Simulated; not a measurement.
**TeIrS3: a trial structure relaxed**

Aim: relax TeIrS3 from this start, hexagonal perovskite (2H) type (P6_3/mmc, No. 194), and see where it ends.

Program: an electronic-structure code. Level of theory: DFT PBE, scalar-relativistic, plane waves, PAW. These are calculated values, not measurements.

**1. Starting point**

The structure is hexagonal, space group P6_3/mmc (No. 194). The conventional cell has a = 6.699 Å, b = 6.699 Å, c = 5.723 Å, α = 90.00°, β = 90.00°, γ = 120.00°. Te (site symmetry -6m2) has 12 S at 3.36 to 3.59 Å in its first shell of neighbours. Ir (site symmetry -3m) is surrounded by 6 S at 2.22 Å. Around S (site symmetry mm2) lie 2 Ir at 2.22 Å.

As a file:

```cif
data_structure
_symmetry_space_group_name_H-M 'P6_3/mmc'
_symmetry_Int_Tables_number 194
_cell_length_a 6.6991
_cell_length_b 6.6991
_cell_length_c 5.7234
_cell_angle_alpha 90.000
_cell_angle_beta 90.000
_cell_angle_gamma 120.000
_cell_volume 222.45
loop_
_atom_site_label
_atom_site_type_symbol
_atom_site_symmetry_multiplicity
_atom_site_Wyckoff_symbol
_atom_site_fract_x
_atom_site_fract_y
_atom_site_fract_z
_atom_site_occupancy
Te1 Te 2 d 0.33333 0.66667 0.75000 1
Ir1 Ir 2 a 0.00000 0.00000 0.50000 1
S1 S 6 h 0.14600 0.29200 0.25000 1
```

**2. Quick check of gap, pressure and forces**

The input, input.yaml:

```yaml
crystal:
  lattice:
    - [6.6991494443, 0.0, 0.0]
    - [-3.3495747222, 5.8016336025, 0.0]
    - [0.0, 0.0, 5.7234296318]
  atoms:
    - { symbol: Te, position: [0.3333333333, 0.6666666667, 0.75] }
    - { symbol: Te, position: [0.6666666667, 0.3333333333, 0.25] }
    - { symbol: Ir, position: [0.0, 0.0, 0.5], spin: 1.0 }
    - { symbol: Ir, position: [0.0, 0.0, 0.0], spin: 1.0 }
    - { symbol: S, position: [0.146, 0.2919999999, 0.25] }
    - { symbol: S, position: [0.854, 0.146, 0.75] }
    - { symbol: S, position: [0.854, 0.7080000001, 0.75] }
    - { symbol: S, position: [0.146, 0.854, 0.25] }
    - { symbol: S, position: [0.7080000001, 0.854, 0.25] }
    - { symbol: S, position: [0.2919999999, 0.146, 0.75] }
basis:
  ecutwfc: 420
kpoints:
  mp_grid: { grid: [3, 3, 4] }
hamiltonian:
  xc: pbe
scf:
  occupations: { method: gaussian, width: 0.1 }
  lower_state_search: "off"
output:
  forces: true
  stress: true
  eigenvalues: true
  populations: true
magnetization:
  spin_polarized: true
```

Started as:

```bash
> dft run input.yaml --threads 1 --pin off --max-ram 2560MiB --backend cpu --events-out ev --progress --plain --runs-dir out
```

What it wrote (excerpt; [...] marks lines left out):

```text
Warning: RAYON_NUM_THREADS=1 ignored (pool sized by the plan → 1); use --threads N
[...]
Pseudopotentials: kind: paw
Pseudopotential: Te, paw, valence charge 16, recommended cutoff 420 eV (normal), Te.paw
Pseudopotential: Ir, paw, valence charge 17, recommended cutoff 420 eV (normal), Ir.paw
Pseudopotential: S, paw, valence charge 6, recommended cutoff 420 eV (normal), S.paw
Functional definition: PBE
[...]
Crystal: 10 atoms, lattice volume = 222.447 Å³
Basis set: ecut = 420 eV, 4363 PW (Γ), exchange–correlation on 90×90×80 points (8 copies of the dense FFT grid, shifted against one another)
Bands: 63, of which v1, the nominal top of the filled ones, is band 51 counted from 1 (50 counted from 0)
Symmetry: 24 space group operations
Space group: P63/mmc (ITA 194), of the structure as read, at distance tolerance 6.1e-5 Å
[...]
WARN: the starting moments were not kept: the SCF closed with an absolute magnetisation of 3.4e-5 μB, where they sum to 2 μB in size (2 sites). That is at most 0.1 of that sum. Measured as dr2_m measures the in/out step, that magnetisation stands 4.2e-11 eV from none, at or under the [...]
  atom   5  S     -0.00000000     4.30362112     0.00000000
  atom   6  S     -3.72704522     2.15181056     0.00000000
  atom   7  S      0.00000000    -4.30362112     0.00000000
  atom   8  S      3.72704522    -2.15181056     0.00000000
[...]
--- Stress (GPa, compression-positive) ---
       10.945172       0.000000       0.000000
        0.000000      10.945172       0.000000
        0.000000       0.000000      19.672450
  P = ⅓ Tr σ = 13.8543 GPa (138.543 kbar)
--- Band table (eV; the first three rows and the last of 18) ---
[...]
--- Löwdin populations: 10 sites ---
  site symbol       q [e]    m [muB]
     0     Te     15.8364    -0.0000
     1     Te     15.8364    -0.0000
     2     Ir     16.3366     0.0000
     3     Ir     16.3366     0.0000
     4      S      6.1548     0.0000
     5      S      6.1548     0.0000
     6      S      6.1548     0.0000
     7      S      6.1548     0.0000
     8      S      6.1548     0.0000
     9      S      6.1548     0.0000
  spilling = 0.007109 (of n_electrons = 102.000000)
```

Wall time 11 s (1 thread of AMD EPYC 9R45 (Zen 5), shared host); peak memory 0.67 GiB.

Site by site:

| atom | Löwdin electrons |
| --- | --- |
| Te1 | 15.84 |
| Te2 | 15.84 |
| Ir3 | 16.34 |
| Ir4 | 16.34 |
| S5 | 6.15 |
| S6 | 6.15 |
| S7 | 6.15 |
| S8 | 6.15 |
| S9 | 6.15 |
| S10 | 6.15 |

The Löwdin counts miss 0.73 of the 102 electrons, which the atomic orbitals do not span, so they are no charges.

The probe gives pressure 13.9 GPa, largest force 4.30 eV/Å, gap on this mesh none (metal). Stress or forces are large, so a loose relaxation on a coarse mesh comes first.

(Part 1 of 3 ends here.)
